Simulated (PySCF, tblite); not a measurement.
# CH₁₃BN₂Si₃: geometry, infrared bands and NMR shifts

Wanted: the infrared bands and NMR shifts of CH₁₃BN₂Si₃ (`BN[SiH2][SiH2][SiH2]NC`), by calculation.

Programs: tblite 0.8.0 and PySCF 2.14.0, with density-fitted response routines of our own. Each step states its level of theory. These are calculated values for one molecule in the gas phase, unless marked as measured. Atoms are numbered from 0 throughout.

### 1 Starting geometry

20 atoms, charge 0, multiplicity 1; geometry from: force field or distance geometry start.

Bonds of the start (Å): B0–N1 1.51, N1–Si2 1.81, Si2–Si3 2.23, Si3–Si4 2.22, Si4–N5 1.80, N5–C6 1.47, B0–H7 1.19, B0–H8 1.18, N1–H9 1.04, Si2–H10 1.48, Si2–H11 1.47, Si3–H12 1.47, Si3–H13 1.48, Si4–H14 1.47, Si4–H15 1.47, N5–H16 1.05, C6–H17 1.12, C6–H18 1.12, C6–H19 1.10.

### 2 Optimising the geometry with GFN2-xTB

Job settings and geometry (Å):

```
{"job": {"kind": "relax", "xc": "GFN2-xTB", "basis": "xTB"}, "charge": 0, "multiplicity": 1}
B     -2.417800     0.943000    -1.122900
N     -1.852500    -0.367500    -1.629700
Si    -1.931100    -1.569000    -0.280600
Si    -0.676100    -0.922000     1.441500
Si     1.389400    -0.486500     0.741600
N      1.332800     0.912500    -0.397000
C      2.689500     1.228200    -0.856200
H     -3.565400     1.029100    -0.835600
H     -1.734900     1.901600    -1.040600
H     -0.839400    -0.216900    -1.818000
H     -3.338900    -1.723000     0.152200
H     -1.450400    -2.865400    -0.767600
H     -1.252800     0.284600     2.062700
H     -0.629500    -2.008600     2.445800
H      2.240600    -0.149800     1.888600
H      1.922500    -1.663100     0.049800
H      0.989700     1.735900     0.156400
H      3.113900     0.361300    -1.415800
H      3.351200     1.488100     0.008900
H      2.654000     2.098100    -1.533100
```

Launch:

```sh
> OMP_NUM_THREADS=1 python probes_run.py task.json out
```

This one command runs all jobs of the session in turn.

The log of the run:

```text
step      E/eV     max force
  0    -572.41905    2.949
  1    -572.71979    1.887
  2    -572.89512    1.350
  3    -572.95948    0.705
  4    -573.06910    0.811
  5    -573.13828    0.921
  6    -573.22441    0.747
  7    -573.27035    0.516
  8    -573.31491    0.576
  9    -573.34999    0.661
 10    -573.38381    0.612
 11    -573.41389    0.386
 12    -573.43706    0.374
 13    -573.45495    0.383
 14    -573.47222    0.393
 15    -573.48675    0.365
 16    -573.49695    0.260
 17    -573.50569    0.248
 18    -573.51503    0.299
 19    -573.52798    0.340
 20    -573.54367    0.343
 21    -573.55805    0.271
 22    -573.56911    0.182
 23    -573.57637    0.187
 24    -573.58226    0.168
 25    -573.58753    0.177
 26    -573.59157    0.145
 27    -573.59510    0.170
 28    -573.59885    0.174
 29    -573.60322    0.175
 30    -573.60745    0.220
 31    -573.61201    0.187
 32    -573.61632    0.162
 33    -573.62172    0.161
 34    -573.62608    0.167
 35    -573.63359    0.221
 36    -573.64015    0.224
 37    -573.64548    0.151
 38    -573.64967    0.153
 39    -573.65367    0.150
 40    -573.65730    0.151
 41    -573.66038    0.114
 42    -573.66298    0.126
 43    -573.66484    0.123
 44    -573.66706    0.127
 45    -573.66891    0.100
 46    -573.67016    0.073
 47    -573.67086    0.066
 48    -573.67144    0.063
 49    -573.67210    0.056
 50    -573.67268    0.047
 51    -573.67312    0.049
 52    -573.67347    0.049
 53    -573.67385    0.045
 54    -573.67430    0.052
 55    -573.67472    0.050
 56    -573.67505    0.038
 57    -573.67532    0.036
 58    -573.67563    0.041
 59    -573.67599    0.049
 60    -573.67635    0.048
 61    -573.67674    0.040
 62    -573.67721    0.044
 63    -573.67784    0.055
 64    -573.67859    0.057
 65    -573.67927    0.049
 66    -573.67976    0.050
 67    -573.68018    0.041
 68    -573.68055    0.046
 69    -573.68096    0.039
 70    -573.68131    0.057
 71    -573.68176    0.069
 72    -573.68230    0.071
 73    -573.68297    0.067
 74    -573.68363    0.055
 75    -573.68417    0.046
 76    -573.68461    0.052
 77    -573.68502    0.042
 78    -573.68541    0.051
 79    -573.68585    0.049
 80    -573.68636    0.063
 81    -573.68686    0.083
 82    -573.68736    0.066
 83    -573.68787    0.046
 84    -573.68835    0.035
 85    -573.68861    0.034
 86    -573.68910    0.034
 87    -573.68953    0.042
 88    -573.69007    0.051
 89    -573.69055    0.048
 90    -573.69096    0.058
 91    -573.69133    0.059
 92    -573.69176    0.055
 93    -573.69225    0.057
 94    -573.69282    0.065
 95    -573.69346    0.060
 96    -573.69406    0.053
 97    -573.69466    0.058
 98    -573.69584    0.062
 99    -573.69736    0.073
100    -573.69917    0.085
101    -573.70079    0.104
102    -573.70143    0.144
103    -573.70130    0.182
104    -573.70305    0.082
105    -573.70389    0.069
106    -573.70565    0.130
107    -573.70843    0.144
108    -573.71118    0.146
109    -573.71341    0.181
110    -573.71606    0.121
111    -573.71538    0.287
112    -573.71989    0.107
113    -573.72129    0.081
114    -573.72290    0.135
115    -573.72391    0.126
116    -573.72608    0.158
117    -573.72808    0.137
118    -573.73015    0.129
119    -573.73148    0.116
120    -573.73263    0.104
121    -573.73353    0.089
122    -573.73477    0.069
123    -573.73584    0.065
124    -573.73686    0.081
125    -573.73785    0.085
126    -573.73912    0.101
127    -573.74045    0.088
128    -573.74145    0.057
129    -573.74198    0.083
130    -573.74268    0.057
131    -573.74375    0.066
132    -573.74474    0.063
133    -573.74561    0.072
134    -573.74635    0.076
135    -573.74723    0.057
136    -573.74809    0.082
137    -573.74886    0.103
138    -573.74950    0.131
139    -573.75016    0.091
140    -573.75092    0.063
141    -573.75186    0.074
142    -573.75298    0.061
143    -573.75384    0.066
144    -573.75448    0.071
145    -573.75502    0.059
146    -573.75565    0.052
147    -573.75625    0.063
148    -573.75676    0.069
149    -573.75736    0.045
150    -573.75791    0.044
151    -573.75840    0.058
152    -573.75874    0.042
153    -573.75906    0.042
154    -573.75931    0.047
155    -573.75951    0.028
156    -573.75967    0.031
157    -573.75984    0.026
158    -573.76001    0.026
159    -573.76021    0.027
160    -573.76043    0.033
161    -573.76068    0.035
162    -573.76093    0.036
163    -573.76115    0.027
164    -573.76135    0.033
165    -573.76162    0.038
166    -573.76198    0.044
167    -573.76246    0.044
168    -573.76297    0.053
169    -573.76348    0.072
170    -573.76397    0.067
171    -573.76439    0.047
172    -573.76465    0.032
173    -573.76481    0.031
174    -573.76495    0.030
175    -573.76511    0.028
176    -573.76526    0.026
177    -573.76538    0.027
178    -573.76552    0.028
179    -573.76566    0.026
180    -573.76578    0.029
181    -573.76588    0.027
182    -573.76598    0.020
183    -573.76614    0.029
184    -573.76637    0.043
185    -573.76665    0.045
186    -573.76693    0.044
187    -573.76718    0.042
188    -573.76741    0.031
189    -573.76764    0.028
190    -573.76786    0.033
191    -573.76806    0.039
192    -573.76824    0.037
193    -573.76838    0.033
194    -573.76850    0.027
195    -573.76861    0.027
196    -573.76877    0.040
197    -573.76897    0.044
198    -573.76921    0.037
199    -573.76941    0.026
200    -573.76953    0.023
201    -573.76961    0.024
202    -573.76970    0.024
203    -573.76980    0.032
204    -573.76991    0.025
205    -573.77004    0.028
206    -573.77017    0.027
207    -573.77031    0.025
208    -573.77042    0.021
209    -573.77051    0.023
210    -573.77060    0.023
211    -573.77071    0.023
212    -573.77085    0.024
213    -573.77102    0.026
214    -573.77123    0.030
215    -573.77148    0.035
216    -573.77177    0.040
217    -573.77210    0.045
218    -573.77241    0.045
219    -573.77269    0.040
220    -573.77296    0.047
221    -573.77330    0.051
222    -573.77385    0.048
223    -573.77452    0.062
224    -573.77526    0.078
225    -573.77598    0.070
226    -573.77662    0.066
227    -573.77709    0.053
228    -573.77735    0.061
229    -573.77766    0.042
230    -573.77785    0.026
231    -573.77804    0.028
232    -573.77814    0.030
233    -573.77839    0.036
234    -573.77874    0.033
235    -573.77907    0.028
236    -573.77937    0.033
237    -573.77961    0.039
238    -573.77982    0.028
239    -573.78002    0.027
240    -573.78020    0.022
241    -573.78027    0.024
242    -573.78032    0.024
243    -573.78037    0.016
244    -573.78041    0.014
245    -573.78043    0.008
```

Relaxation path: (not every step is listed)

```csv
step,energy from step 0 (eV),largest force (eV/Å)
0,0.0000,2.9494
1,-0.3007,1.8867
2,-0.4761,1.3497
3,-0.5404,0.7046
4,-0.6501,0.8114
5,-0.7192,0.9213
6,-0.8054,0.7468
7,-0.8513,0.5161
8,-0.8959,0.5760
31,-1.1930,0.1869
54,-1.2553,0.0521
77,-1.2660,0.0419
100,-1.2801,0.0846
123,-1.3168,0.0651
146,-1.3366,0.0524
169,-1.3444,0.0721
192,-1.3492,0.0373
215,-1.3524,0.0355
238,-1.3608,0.0275
240,-1.3612,0.0219
241,-1.3612,0.0240
242,-1.3613,0.0244
243,-1.3613,0.0159
244,-1.3614,0.0145
245,-1.3614,0.0078
```

Close pairs (by a distance rule), those that changed most:

```csv
bond,before (Å),after (Å),change (Å)
B0–N1,1.515,1.388,-0.126
Si3–Si4,2.224,2.312,+0.088
Si2–Si3,2.227,2.314,+0.087
Si4–N5,1.805,1.721,-0.084
N1–Si2,1.808,1.760,-0.048
N5–H16,1.050,1.010,-0.040
N1–H9,1.041,1.009,-0.032
C6–H17,1.116,1.088,-0.028
```

The final coordinates are the input of the step that follows.

### 3 Infrared spectrum with GFN2-xTB

Job settings and geometry (Å):

```
{"job": {"kind": "ir", "xc": "GFN2-xTB", "basis": "xTB"}, "charge": 0, "multiplicity": 1}
B     -1.785195     1.293430    -0.856779
N     -1.957248    -0.017864    -1.278429
Si    -2.012298    -1.500845    -0.331411
Si    -0.596250    -1.269061     1.483355
Si     1.417567    -0.174826     1.178634
N      1.401815     0.376510    -0.451561
C      2.520668     1.056246    -1.054760
H     -1.623737     1.500595     0.288649
H     -1.802688     2.171648    -1.636146
H     -2.121168    -0.153692    -2.264836
H     -3.443263    -1.752888    -0.074586
H     -1.615971    -2.515300    -1.325040
H     -1.329437    -0.644936     2.601143
H     -0.346064    -2.623103     2.015062
H      1.669224     0.889883     2.177067
H      2.620949    -1.020991     1.247795
H      0.525710     0.714436    -0.823945
H      3.441186     0.614875    -0.679017
H      2.537742     2.127334    -0.824369
H      2.493312     0.939228    -2.140164
```

The log of the run:

```text
mode    cm-1     km/mol
  1      29.0      0.51
  2      41.1      0.05
  3      68.0      0.31
  4      88.9      2.65
  5     105.1      1.33
  6     125.4      0.88
  7     155.4      2.03
  8     178.0      1.52
  9     281.7      5.83
 10     301.8      3.03
 11     314.9      8.35
 12     341.4     48.62
 13     386.7      7.59
 14     408.6     17.36
 15     451.1     12.11
 16     503.3     34.27
 17     543.4     44.96
 18     560.5      5.77
 19     588.2     23.39
 20     620.9    811.04
 21     622.7     70.08
 22     697.2     69.08
 23     709.7     83.37
 24     737.7    282.07
 25     748.3    155.34
 26     808.9     56.94
 27     815.8    174.69
 28     834.4    261.86
 29     862.0    197.89
 30     865.3    139.22
 31     930.2    100.84
 32    1071.9     42.79
 33    1109.8      3.29
 34    1159.7     74.80
 35    1160.0      4.46
 36    1242.9     11.35
 37    1374.5     58.20
 38    1380.8    276.57
 39    1423.4      4.88
 40    1493.3      2.83
 41    1507.0      2.40
 42    2079.4    238.84
 43    2122.2    130.09
 44    2135.4    494.57
 45    2140.1    343.77
 46    2160.9    296.21
 47    2169.7    412.13
 48    2581.7    116.63
 49    2604.1    249.96
 50    2907.7     69.87
 51    2969.9     58.07
 52    3027.8     28.16
 53    3424.9      2.35
 54    3443.4      1.62
```

Which atoms move in the most intense modes:

```csv
cm⁻¹,km/mol,atoms
621,811.0,"H13 31 %, H12 25 %, H10 18 %, Si3 11 %"
738,282.1,"Si2 17 %, H9 15 %, H15 12 %, H11 11 %"
834,261.9,"H15 26 %, H14 24 %, H13 19 %, H12 18 %"
1381,276.6,"B0 31 %, N1 30 %, H16 15 %"
2135,494.6,"H13 65 %, H10 21 %"
2140,343.8,"H12 59 %, H13 20 %, H10 17 %"
2161,296.2,"H11 67 %, H10 21 %"
2170,412.1,H15 86 %
```

### 4 Shielding tensors: PBE0/pcSseg-1

Settings changed since step 3:

```diff
@@ -1,2 +1,2 @@
-{"job": {"kind": "ir", "xc": "GFN2-xTB", "basis": "xTB"}, "charge": 0, "multiplicity": 1}
+{"job": {"kind": "nmr", "xc": "PBE0", "basis": "pcSseg-1"}, "charge": 0, "multiplicity": 1}
 B     -1.785195     1.293430    -0.856779
```

Method: GIAO PBE0/pcSseg-1 NMR shielding, non-relativistic, gas phase.

The log of the run:

```text
coarse grid: 17232 points
cycle   1  E = -1048.0792252746  dE =  3.226e-01  |g| = 4.996e-01  |ddm| = 3.879e+00
cycle   2  E = -1048.0350274140  dE =  4.420e-02  |g| = 6.785e-01  |ddm| = 1.122e+00
cycle   3  E = -1048.1361453780  dE = -1.011e-01  |g| = 7.986e-02  |ddm| = 7.231e-01
cycle   4  E = -1048.1375799266  dE = -1.435e-03  |g| = 2.327e-02  |ddm| = 9.629e-02
cycle   5  E = -1048.1377228571  dE = -1.429e-04  |g| = 5.803e-03  |ddm| = 2.754e-02
cycle   6  E = -1048.1377299283  dE = -7.071e-06  |g| = 2.337e-03  |ddm| = 7.051e-03
final grid: 150016 points
cycle   7  E = -1048.1710405380  dE = -3.082e-05  |g| = 8.835e-03  |ddm| = 2.690e-02
cycle   8  E = -1048.1710249365  dE =  1.560e-05  |g| = 1.216e-02  |ddm| = 2.057e-02
cycle   9  E = -1048.1710583671  dE = -3.343e-05  |g| = 1.142e-03  |ddm| = 1.224e-02
cycle  10  E = -1048.1710586450  dE = -2.779e-07  |g| = 2.449e-04  |ddm| = 1.036e-03
cycle  11  E = -1048.1710586577  dE = -1.272e-08  |g| = 4.791e-05  |ddm| = 1.982e-04
cycle  12  E = -1048.1710586581  dE = -4.225e-10  |g| = 2.618e-05  |ddm| = 6.615e-05
converged SCF energy = -1048.1710586581

GIAO shielding tensors (ppm)
atom      isotropic    diamagn.    paramagn.     s11        s22        s33       span
  0 B       57.652     200.572    -142.920     17.238     33.248    122.470    105.232
  1 N      136.207     324.873    -188.666     15.692    141.543    251.387    235.695
  2 Si     386.000     880.253    -494.254    323.940    382.166    451.893    127.953
  3 Si     487.879     882.549    -394.669    465.651    493.364    504.624     38.974
  4 Si     394.316     882.004    -487.688    351.507    352.468    478.973    127.466
  5 N      246.855     328.750     -81.895    211.623    235.212    293.730     82.107
  6 C      151.430     240.870     -89.440    128.327    138.173    187.790     59.464
  7 H       26.600      34.101      -7.500     22.543     27.339     29.919      7.376
  8 H       26.547      31.726      -5.179     24.146     27.026     28.469      4.323
  9 H       26.784      31.185      -4.401     21.646     26.457     32.250     10.604
 10 H       26.316      28.057      -1.741     22.387     24.721     31.841      9.454
 11 H       26.586      29.851      -3.265     23.480     25.277     31.001      7.520
 12 H       28.140      30.156      -2.016     24.913     25.341     34.166      9.254
 13 H       28.523      29.677      -1.154     24.995     25.738     34.836      9.841
 14 H       26.520      30.059      -3.538     23.147     24.298     32.115      8.968
 15 H       26.823      30.525      -3.701     23.873     24.978     31.620      7.747
 16 H       32.345      39.821      -7.476     19.921     31.845     45.269     25.348
 17 H       29.289      28.093       1.197     25.214     27.245     35.409     10.195
 18 H       28.888      27.752       1.136     23.630     26.782     36.251     12.621
 19 H       28.803      28.358       0.445     23.487     26.820     36.101     12.614
```

Wall time 40 s (1 thread of Arm Neoverse V2, shared host); peak memory 0.92 GiB.

Shifts follow as δ = σ(reference) − σ, with reference shieldings (ppm) from runs at the same level and on the same kind of geometry: 1H TMS 31.72, 13C TMS 186.9, 29Si TMS 349.2, 15N NH3 267.7, 11B BF3·OEt2 100.1. The references are single molecules in the gas phase, so shifts against H2O, NH3, PH3, H3PO4 or CFCl3 are not on the usual liquid scales and can be off by tens of ppm. Atoms listed in one row are averaged.

```csv
atoms,environment,σ (ppm),δ (ppm),δ scaled to CDCl3
C6,methyl carbon bonded to N,151.4,35.5,32.7
"H10, H11","hydrogen on a silicon bonded to N, Si",26.45,5.27,–
"H7, H8",hydrogen on a boron bonded to N,26.57,5.14,–
"H14, H15","hydrogen on a silicon bonded to N, Si",26.67,5.05,–
H9,"hydrogen on a nitrogen bonded to B, Si",26.78,4.93,–
"H12, H13",hydrogen on a silicon bonded to 2 Si,28.33,3.39,–
"H17, H18, H19",hydrogen on a methyl carbon bonded to N,28.99,2.72,2.67
H16,"hydrogen on a nitrogen bonded to C, Si",32.34,-0.63,–
B0,"boron bonded to N, 2 H",57.7,42.4,–
N1,"nitrogen bonded to B, Si, H",136.2,131.5,–
N5,"nitrogen bonded to C, Si, H",246.9,20.9,–
Si2,"silicon bonded to N, Si, 2 H",386.0,-36.8,–
Si4,"silicon bonded to N, Si, 2 H",394.3,-45.2,–
Si3,"silicon bonded to 2 Si, 2 H",487.9,-138.7,–
```

The scaled column applies a straight-line fit of computed shieldings to shifts measured in CDCl3 (root-mean-square error 0.16 ppm for H, 1.9 ppm for C).

The run also stored atomic charges by several schemes (e):

```csv
atoms,Mulliken,IAO,Hirshfeld,ESP fit
B0,0.06,-0.04,0.10,0.32
N1,-0.65,-0.62,-0.25,-0.63
Si2,0.53,0.62,0.31,0.49
Si3,-0.16,0.10,0.15,-0.12
Si4,0.55,0.63,0.28,0.53
N5,-0.71,-0.66,-0.24,-0.63
C6,-0.10,-0.30,-0.07,-0.22
```

Mayer bond orders: B0–N1 1.34, N1–Si2 0.87, Si2–Si3 0.90, Si3–Si4 0.88, Si4–N5 1.02, N5–C6 0.98.

### 5 What came out

```
                                                              quantity                                          value
                             strongest single infrared mode (GFN2-xTB)                           621 cm⁻¹, 811 km/mol
                                          zero-point energy (GFN2-xTB)                                  87.8 kcal/mol
                                13C shifts against TMS (PBE0/pcSseg-1)                                       35.5 ppm
1H shifts against TMS (PBE0/pcSseg-1, means over atoms taken as alike)  5.27, 5.14, 5.05, 4.93, 3.39, 2.72, -0.63 ppm
                           11B shifts against BF3·OEt2 (PBE0/pcSseg-1)                                       42.4 ppm
                                15N shifts against NH3 (PBE0/pcSseg-1)                                131.5, 20.9 ppm
                               29Si shifts against TMS (PBE0/pcSseg-1)                       -36.8, -45.2, -138.7 ppm
```

**Reading.** Over 245 steps the energy fell by 1.361 eV; of the close pairs, B0–N1 changed most, 1.515 to 1.388 Å. No mode is imaginary among the 54: a minimum at this level. Unscaled tight-binding wavenumbers are off by several per cent, some by more. Its intensities can rank the bands wrongly. At PBE0/pcSseg-1: Shielding is most anisotropic at N1 (span 236 ppm, paramagnetic term -189 ppm).
